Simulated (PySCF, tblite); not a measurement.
**C₅H₆BF₃S: geometry, infrared bands and NMR shifts**

What infrared bands and NMR shifts should C₅H₆BF₃S (`C#CBCSCC(F)(F)F`) show?

The runs use tblite 0.8.0 and PySCF 2.14.0, with density-fitted response routines of our own; the level of theory stands in each step. All values are computed, except where a source is named. Atoms are numbered from 0 throughout.

### 1 The molecule as given

16 atoms, charge 0, multiplicity 1; geometry from: force field or distance geometry start.

Bonds of the start (Å): C0–C1 1.25, C1–B2 1.57, B2–C3 1.67, C3–S4 1.80, S4–C5 1.82, C5–C6 1.50, C6–F7 1.35, C6–F8 1.41, C6–F9 1.40, C0–H10 1.06, B2–H11 1.19, C3–H12 1.10, C3–H13 1.08, C5–H14 1.07, C5–H15 1.15.

### 2 Geometry optimisation with GFN2-xTB

The job: settings as JSON, then the geometry in Å.

```
{"job": {"kind": "relax", "xc": "GFN2-xTB", "basis": "xTB"}, "charge": 0, "multiplicity": 1}
C      3.507500    -0.041600     1.194500
C      2.737500    -0.146200     0.219200
B      1.777000    -0.288500    -1.018100
C      0.734500     1.009300    -1.146800
S     -0.166900     1.140300     0.405900
C     -1.380300    -0.216600     0.499800
C     -2.791800     0.284300     0.552500
F     -3.212300     1.043600    -0.475000
F     -3.012800     0.977400     1.765200
F     -3.614500    -0.840300     0.666000
H      4.142400     0.052400     2.037500
H      2.359300    -0.463800    -2.041200
H      0.031400     0.665500    -1.919500
H      1.363000     1.841900    -1.429900
H     -1.144500    -0.999500     1.195400
H     -1.337200    -0.741700    -0.517000
```

Run with:

```sh
OMP_NUM_THREADS=1 python probes_run.py task.json out
```

The driver reads the jobs from task.json and runs them one after another.

Log:

```text
step      E/eV     max force
  0    -879.09246    3.809
  1    -879.65209    6.503
  2    -879.88894    4.327
  3    -880.22513    1.241
  4    -880.31449    0.737
  5    -880.37145    0.606
  6    -880.39477    0.403
  7    -880.41227    0.370
  8    -880.42511    0.358
  9    -880.43769    0.374
 10    -880.44589    0.231
 11    -880.45129    0.163
 12    -880.45480    0.141
 13    -880.45765    0.170
 14    -880.46030    0.161
 15    -880.46291    0.121
 16    -880.46593    0.157
 17    -880.46972    0.195
 18    -880.47345    0.194
 19    -880.47601    0.121
 20    -880.47744    0.098
 21    -880.47855    0.116
 22    -880.47978    0.125
 23    -880.48070    0.105
 24    -880.48123    0.052
 25    -880.48162    0.060
 26    -880.48213    0.073
 27    -880.48286    0.085
 28    -880.48372    0.072
 29    -880.48452    0.079
 30    -880.48524    0.083
 31    -880.48598    0.078
 32    -880.48679    0.072
 33    -880.48754    0.066
 34    -880.48817    0.064
 35    -880.48878    0.059
 36    -880.48951    0.069
 37    -880.49041    0.078
 38    -880.49147    0.083
 39    -880.49272    0.091
 40    -880.49438    0.101
 41    -880.49658    0.106
 42    -880.49869    0.100
 43    -880.49999    0.079
 44    -880.50079    0.082
 45    -880.50171    0.088
 46    -880.50310    0.132
 47    -880.50514    0.152
 48    -880.50753    0.124
 49    -880.50996    0.124
 50    -880.51244    0.110
 51    -880.51501    0.114
 52    -880.51737    0.252
 53    -880.51930    0.143
 54    -880.52089    0.079
 55    -880.52188    0.063
 56    -880.52247    0.060
 57    -880.52356    0.089
 58    -880.52406    0.072
 59    -880.52442    0.033
 60    -880.52459    0.038
 61    -880.52483    0.049
 62    -880.52513    0.055
 63    -880.52547    0.050
 64    -880.52575    0.038
 65    -880.52601    0.036
 66    -880.52632    0.045
 67    -880.52679    0.056
 68    -880.52743    0.064
 69    -880.52809    0.060
 70    -880.52868    0.058
 71    -880.52931    0.066
 72    -880.53010    0.071
 73    -880.53090    0.106
 74    -880.53194    0.080
 75    -880.53310    0.066
 76    -880.53488    0.107
 77    -880.53652    0.124
 78    -880.53919    0.149
 79    -880.54086    0.103
 80    -880.54144    0.289
 81    -880.54392    0.103
 82    -880.54528    0.085
 83    -880.55097    0.121
 84    -880.55281    0.131
 85    -880.55492    0.113
 86    -880.55732    0.130
 87    -880.56067    0.291
 88    -880.56269    0.593
 89    -880.56939    0.236
 90    -880.57421    0.227
 91    -880.57853    0.146
 92    -880.58183    0.196
 93    -880.58354    0.154
 94    -880.58507    0.155
 95    -880.58630    0.163
 96    -880.58816    0.188
 97    -880.59179    0.178
 98    -880.59421    0.131
 99    -880.59689    0.220
100    -880.60095    0.157
101    -880.60519    0.138
102    -880.61006    0.355
103    -880.61156    0.391
104    -880.61708    0.127
105    -880.62041    0.207
106    -880.62374    0.104
107    -880.62624    0.110
108    -880.62725    0.088
109    -880.62826    0.085
110    -880.62918    0.109
111    -880.62980    0.066
112    -880.63016    0.063
113    -880.63054    0.062
114    -880.63082    0.045
115    -880.63095    0.034
116    -880.63107    0.031
117    -880.63125    0.041
118    -880.63147    0.043
119    -880.63184    0.044
120    -880.63221    0.044
121    -880.63259    0.044
122    -880.63302    0.052
123    -880.63352    0.062
124    -880.63393    0.041
125    -880.63422    0.034
126    -880.63437    0.030
127    -880.63451    0.026
128    -880.63466    0.026
129    -880.63482    0.027
130    -880.63498    0.029
131    -880.63513    0.033
132    -880.63524    0.024
133    -880.63532    0.018
134    -880.63537    0.019
135    -880.63542    0.016
136    -880.63548    0.017
137    -880.63556    0.026
138    -880.63564    0.022
139    -880.63573    0.025
140    -880.63581    0.020
141    -880.63588    0.015
142    -880.63594    0.024
143    -880.63599    0.017
144    -880.63602    0.014
145    -880.63604    0.010
146    -880.63606    0.011
147    -880.63607    0.012
148    -880.63609    0.008
```

Step by step: (not every step is listed)

```tsv
step	energy from step 0 (eV)	largest force (eV/Å)
0	0.0000	3.8093
1	-0.5596	6.5033
2	-0.7965	4.3271
3	-1.1327	1.2415
4	-1.2220	0.7366
5	-1.2790	0.6059
6	-1.3023	0.4033
7	-1.3198	0.3697
8	-1.3327	0.3584
21	-1.3861	0.1161
34	-1.3957	0.0638
47	-1.4127	0.1520
60	-1.4321	0.0384
73	-1.4384	0.1060
86	-1.4649	0.1295
99	-1.5044	0.2197
112	-1.5377	0.0627
125	-1.5418	0.0340
138	-1.5432	0.0220
143	-1.5435	0.0166
144	-1.5436	0.0142
145	-1.5436	0.0102
146	-1.5436	0.0114
147	-1.5436	0.0120
148	-1.5436	0.0083
```

Close pairs (by a distance rule), those that changed most:

```tsv
bond	before (Å)	after (Å)	change (Å)
B2–C3	1.670	1.574	-0.095
C6–F8	1.414	1.336	-0.079
C1–B2	1.573	1.499	-0.074
C5–H15	1.145	1.091	-0.055
C6–F9	1.398	1.347	-0.051
C0–C1	1.247	1.207	-0.040
C3–S4	1.800	1.836	+0.035
B2–H11	1.190	1.171	-0.019
```

The next job starts from the end point, and lists it.

### 3 Vibrational analysis with GFN2-xTB

The job: settings as JSON, then the geometry in Å.

```
{"job": {"kind": "ir", "xc": "GFN2-xTB", "basis": "xTB"}, "charge": 0, "multiplicity": 1}
C      2.709720    -0.864379     0.928713
C      2.155537    -0.416558    -0.045357
B      1.476210     0.148562    -1.256386
C      0.470701     1.356366    -1.165768
S     -0.180389     1.838274     0.481365
C     -0.894548     0.273463     1.074737
C     -2.171542    -0.116443     0.360203
F     -1.977367    -0.449712    -0.925701
F     -3.102461     0.841195     0.371972
F     -2.728759    -1.197603     0.939915
H      3.199321    -1.255391     1.774124
H      1.715576    -0.288281    -2.315880
H     -0.381955     1.250093    -1.837978
H      0.998435     2.258494    -1.488038
H     -1.132243     0.426931     2.127331
H     -0.163836    -0.528586     0.965336
```

Log:

```text
mode    cm-1     km/mol
  1      14.4      0.59
  2      34.7      0.04
  3      56.2      0.79
  4      91.4      0.31
  5     145.5      6.36
  6     155.0      2.81
  7     199.3      2.94
  8     256.3      0.35
  9     275.2      1.43
 10     329.2      2.69
 11     342.5      3.94
 12     473.0      7.39
 13     476.0      9.09
 14     491.0      2.59
 15     547.2      0.08
 16     574.0     45.09
 17     658.3      3.76
 18     663.6     21.45
 19     685.7      3.21
 20     745.8      1.08
 21     757.3    140.64
 22     823.7     10.53
 23     846.8     18.87
 24     863.3     12.02
 25     933.6      2.21
 26    1005.2    111.80
 27    1032.8    230.67
 28    1053.7     92.34
 29    1162.2    204.06
 30    1172.0    125.41
 31    1179.9    118.66
 32    1203.7      3.96
 33    1217.4     53.05
 34    1393.8      5.22
 35    1402.1     19.34
 36    2189.3     53.41
 37    2640.2    101.69
 38    2953.5      3.61
 39    2977.5      3.89
 40    2987.1      3.00
 41    3014.4      0.36
 42    3360.6      0.38
```

Which atoms move in the most intense modes:

```tsv
cm⁻¹	km/mol	atoms
757	140.6	B2 25 %, H11 20 %, H10 19 %, C3 11 %
1005	111.8	C6 28 %, H14 20 %, H15 19 %
1033	230.7	C6 61 %, F9 18 %, H15 11 %
1054	92.3	H13 46 %, H12 26 %, C6 10 %
1162	204.1	B2 37 %, C6 18 %
1172	125.4	C6 29 %, B2 25 %, H14 17 %
1180	118.7	C6 61 %, H15 17 %
2640	101.7	H11 92 %
```

### 4 Shielding tensors: PBE0/pcSseg-1

Settings changed since step 3:

```diff
@@ -1,2 +1,2 @@
-{"job": {"kind": "ir", "xc": "GFN2-xTB", "basis": "xTB"}, "charge": 0, "multiplicity": 1}
+{"job": {"kind": "nmr", "xc": "PBE0", "basis": "pcSseg-1"}, "charge": 0, "multiplicity": 1}
 C      2.709720    -0.864379     0.928713
```

Method: GIAO PBE0/pcSseg-1 NMR shielding, non-relativistic, gas phase.

Log:

```text
coarse grid: 15120 points
cycle   1  E = -915.6668544593  dE =  1.361e+00  |g| = 9.093e-01  |ddm| = 3.663e+00
cycle   2  E = -915.5323737766  dE =  1.345e-01  |g| = 1.326e+00  |ddm| = 1.267e+00
cycle   3  E = -915.8131821896  dE = -2.808e-01  |g| = 1.218e-01  |ddm| = 7.213e-01
cycle   4  E = -915.8146395803  dE = -1.457e-03  |g| = 9.264e-02  |ddm| = 1.450e-01
cycle   5  E = -915.8167488337  dE = -2.109e-03  |g| = 2.618e-02  |ddm| = 7.458e-02
cycle   6  E = -915.8169082497  dE = -1.594e-04  |g| = 4.451e-03  |ddm| = 2.144e-02
cycle   7  E = -915.8169131518  dE = -4.902e-06  |g| = 1.143e-03  |ddm| = 6.134e-03
final grid: 146040 points
cycle   8  E = -915.8979032710  dE = -5.435e-05  |g| = 9.301e-03  |ddm| = 3.317e-02
cycle   9  E = -915.8978898153  dE =  1.346e-05  |g| = 1.250e-02  |ddm| = 1.786e-02
cycle  10  E = -915.8979228775  dE = -3.306e-05  |g| = 9.278e-04  |ddm| = 1.017e-02
cycle  11  E = -915.8979230362  dE = -1.587e-07  |g| = 3.614e-04  |ddm| = 1.029e-03
cycle  12  E = -915.8979230547  dE = -1.848e-08  |g| = 2.137e-04  |ddm| = 3.539e-04
cycle  13  E = -915.8979230661  dE = -1.141e-08  |g| = 5.290e-05  |ddm| = 1.687e-04
cycle  14  E = -915.8979230668  dE = -6.648e-10  |g| = 1.007e-05  |ddm| = 5.513e-05
converged SCF energy = -915.8979230668

GIAO shielding tensors (ppm)
atom      isotropic    diamagn.    paramagn.     s11        s22        s33       span
  0 C       44.385     260.296    -215.911     -0.224     19.053    114.326    114.549
  1 C       88.799     255.873    -167.075    -15.983    -10.982    293.361    309.343
  2 B       29.392     191.260    -161.868    -43.902      7.217    124.862    168.764
  3 C      150.119     253.481    -103.361    122.559    159.363    168.436     45.876
  4 S      533.167    1056.463    -523.296    422.694    476.076    700.731    278.037
  5 C      145.618     253.577    -107.960    131.478    142.719    162.656     31.178
  6 C       51.281     243.825    -192.544     46.408     49.443     57.993     11.585
  7 F      252.277     477.357    -225.080    173.422    253.257    330.151    156.730
  8 F      256.332     470.634    -214.302    170.199    259.497    339.299    169.100
  9 F      243.941     472.156    -228.215    153.949    237.535    340.338    186.389
 10 H       26.507      32.724      -6.217     24.276     25.150     30.095      5.819
 11 H       24.820      27.746      -2.926     21.623     25.581     27.256      5.632
 12 H       27.898      30.825      -2.927     21.768     28.062     33.864     12.095
 13 H       29.781      28.603       1.178     24.301     27.395     37.646     13.345
 14 H       28.885      30.119      -1.234     23.452     28.155     35.049     11.597
 15 H       27.700      33.392      -5.692     21.233     28.228     33.639     12.406
```

Run time: 39 s. Hardware: 1 thread of Arm Neoverse V2, shared host; peak memory 0.94 GiB.

Shifts follow as δ = σ(reference) − σ, with reference shieldings (ppm) from runs at the same level and on the same kind of geometry: 1H TMS 31.72, 13C TMS 186.9, 19F CFCl3 170.9, 11B BF3·OEt2 100.1, 33S CS2 504. The references are single molecules in the gas phase, so shifts against H2O, NH3, PH3, H3PO4 or CFCl3 are not on the usual liquid scales and can be off by tens of ppm. Atoms listed in one row are averaged.

```tsv
atoms	environment	σ (ppm)	δ (ppm)	δ scaled to CDCl3
C0	terminal alkyne carbon	44.4	142.5	137.2
C6	CF3 carbon	51.3	135.6	130.5
C1	alkyne carbon	88.8	98.1	93.9
C5	sp3 CH2 bonded to S	145.6	41.3	34.0
C3	sp3 CH2 bonded to B and S	150.1	36.8	29.6
H11	hydrogen on a boron bonded to 2 C	24.82	6.90	–
H10	hydrogen on a terminal alkyne carbon	26.51	5.21	5.02
H14, H15	hydrogen on an sp3 CH2 bonded to S	28.29	3.42	3.33
H12, H13	hydrogen on an sp3 CH2 bonded to B and S	28.84	2.88	2.82
B2	boron bonded to 2 C, H	29.4	70.7	–
S4	sulfide sulfur	533	-29	–
F7, F8, F9	fluorine of a CF3 group	250.8	-79.9	–
```

The scaled column applies a straight-line fit of computed shieldings to shifts measured in CDCl3, with any fitted terms for Cl, Br or S neighbours, and one for carbons that bear F (root-mean-square error 0.16 ppm for H, 1.9 ppm for C).

Charges from the same density, by scheme (e):

```tsv
atoms	Mulliken	IAO	Hirshfeld	ESP fit
C0	-0.19	-0.15	-0.05	-0.31
C1	-0.08	-0.13	-0.11	-0.19
B2	0.40	0.15	0.17	0.51
C3	-0.56	-0.48	-0.14	-0.49
S4	0.02	0.09	0.00	-0.12
C5	-0.42	-0.40	-0.11	-0.56
C6	0.79	0.80	0.25	0.72
F7, F8, F9	-0.27	-0.28	-0.09	-0.21
```

Mayer bond orders: C0–C1 2.47, C1–B2 1.09, B2–C3 0.92, C3–S4 1.01, S4–C5 1.04, C5–C6 0.97, C6–F7 0.99, C6–F8 1.02, C6–F9 0.99.

Orbitals, density, ELF and potential are computed afterwards from the orbital file.

Frontier orbitals at PBE0/pcSseg-1, with the share of their density that lies nearest to each atom:

```tsv
orbital	energy (eV)	lies on
HOMO	-6.78	S4 78 %
LUMO	-2.47	B2 43 %; C0 22 %; H11 9 %
```

ELF in a plane through or near 6 of the atoms.

Ten even steps from ' ' (0.00) to '@' (1.00):
```
                                                        
                                                        
                                                        
          ++%%%%--                                      
        ++@@@@@@%%--                                    
        ==@@@@@@%%++--..    ::..      ..::..            
        ::##%%**--**++..  ++@@##::    --++==::          
      ..==****::::%%##::  @@@@@@++....--++++::          
      ..==**%%%%==--**==  ##@@@@**%%**==--..            
        --++****..--%%++    ----++%%::--**++++==..      
        ..--++##@@@@%%==..      ..----==####%%**::      
            ..--==..--**%%==..    ......++####==..      
              ..--..--@@%%**##::        ..----..        
            ..::------==**@@@@@@::                      
                ..    ..++@@@@@@##                      
                        ..##@@@@--                      
                                                        
                                                        
                                                        
                                                        
```
The map spans 11.5 Å across and 10.3 Å up, centred on the molecule. Atoms in the plane (x, y in Å): C0 (-2.6, 1.6), C1 (-2.2, 0.5), B2 (-1.6, -0.9), C6 (2.2, 0.3), H12 (0.2, -2.1), H15 (0.3, 1.2).

log10 of the density (e/Å³) in the same plane.

Ten even steps from '0' (-4.0) to '9' (1.0):
```
0000000000000000000000000000
0000000000000000000000000000
0000012211000000000000000000
0001234443210000000000000000
0012456665432222222222100000
0023567876543444444444320000
0023567887654566555666531000
0023567888755687766776542000
0023467888765677778776543100
0013456789765566789988764200
0012346678766555677888864200
0001345668977655566677764200
0001234567777776555555543000
0000123456677786543333320000
0000123345556776532100000000
0000012233445555421000000000
0000000112223333210000000000
0000000000011111000000000000
0000000000000000000000000000
0000000000000000000000000000
```
The map spans 11.5 Å across and 10.3 Å up, centred on the molecule. Atoms in the plane (x, y in Å): C0 (-2.6, 1.6), C1 (-2.2, 0.5), B2 (-1.6, -0.9), C6 (2.2, 0.3), H12 (0.2, -2.1), H15 (0.3, 1.2).

On the surface of density 0.002 e/bohr³ the electrostatic potential runs from -0.97 V near S4 to 1.78 V near H10.

### 5 What came out

| quantity | value |
| --- | --- |
| strongest single infrared mode (GFN2-xTB) | 1033 cm⁻¹, 231 km/mol |
| zero-point energy (GFN2-xTB) | 62.0 kcal/mol |
| 13C shifts against TMS (PBE0/pcSseg-1) | 142.5, 135.6, 98.1, 41.3, 36.8 ppm |
| 1H shifts against TMS (PBE0/pcSseg-1, means over atoms taken as alike) | 6.90, 5.21, 3.42, 2.88 ppm |
| 11B shifts against BF3·OEt2 (PBE0/pcSseg-1) | 70.7 ppm |
| 33S shifts against CS2 (PBE0/pcSseg-1) | -29 ppm |
| 19F shifts against CFCl3 (PBE0/pcSseg-1, means over atoms taken as alike) | -79.9 ppm |
| surface potential, least and greatest | -0.97 V and 1.78 V |

**Reading.** Relaxing lowered the energy by 1.544 eV in 148 steps; the close pair that moved most is B2–C3, from 1.670 to 1.574 Å. All 42 modes are real, so the xTB geometry is a minimum. The strongest single mode, at 1033 cm⁻¹, moves mainly C6. GFN2-xTB is a fitted tight-binding method: band positions and strengths are rough. Its intensities can rank the bands wrongly. At PBE0/pcSseg-1: Shielding is most anisotropic at C1 (span 309 ppm, paramagnetic term -167 ppm). By nearest atom (PBE0/pcSseg-1), the HOMO sits on S4 78 % and the LUMO on B2 43 %; C0 22 %.
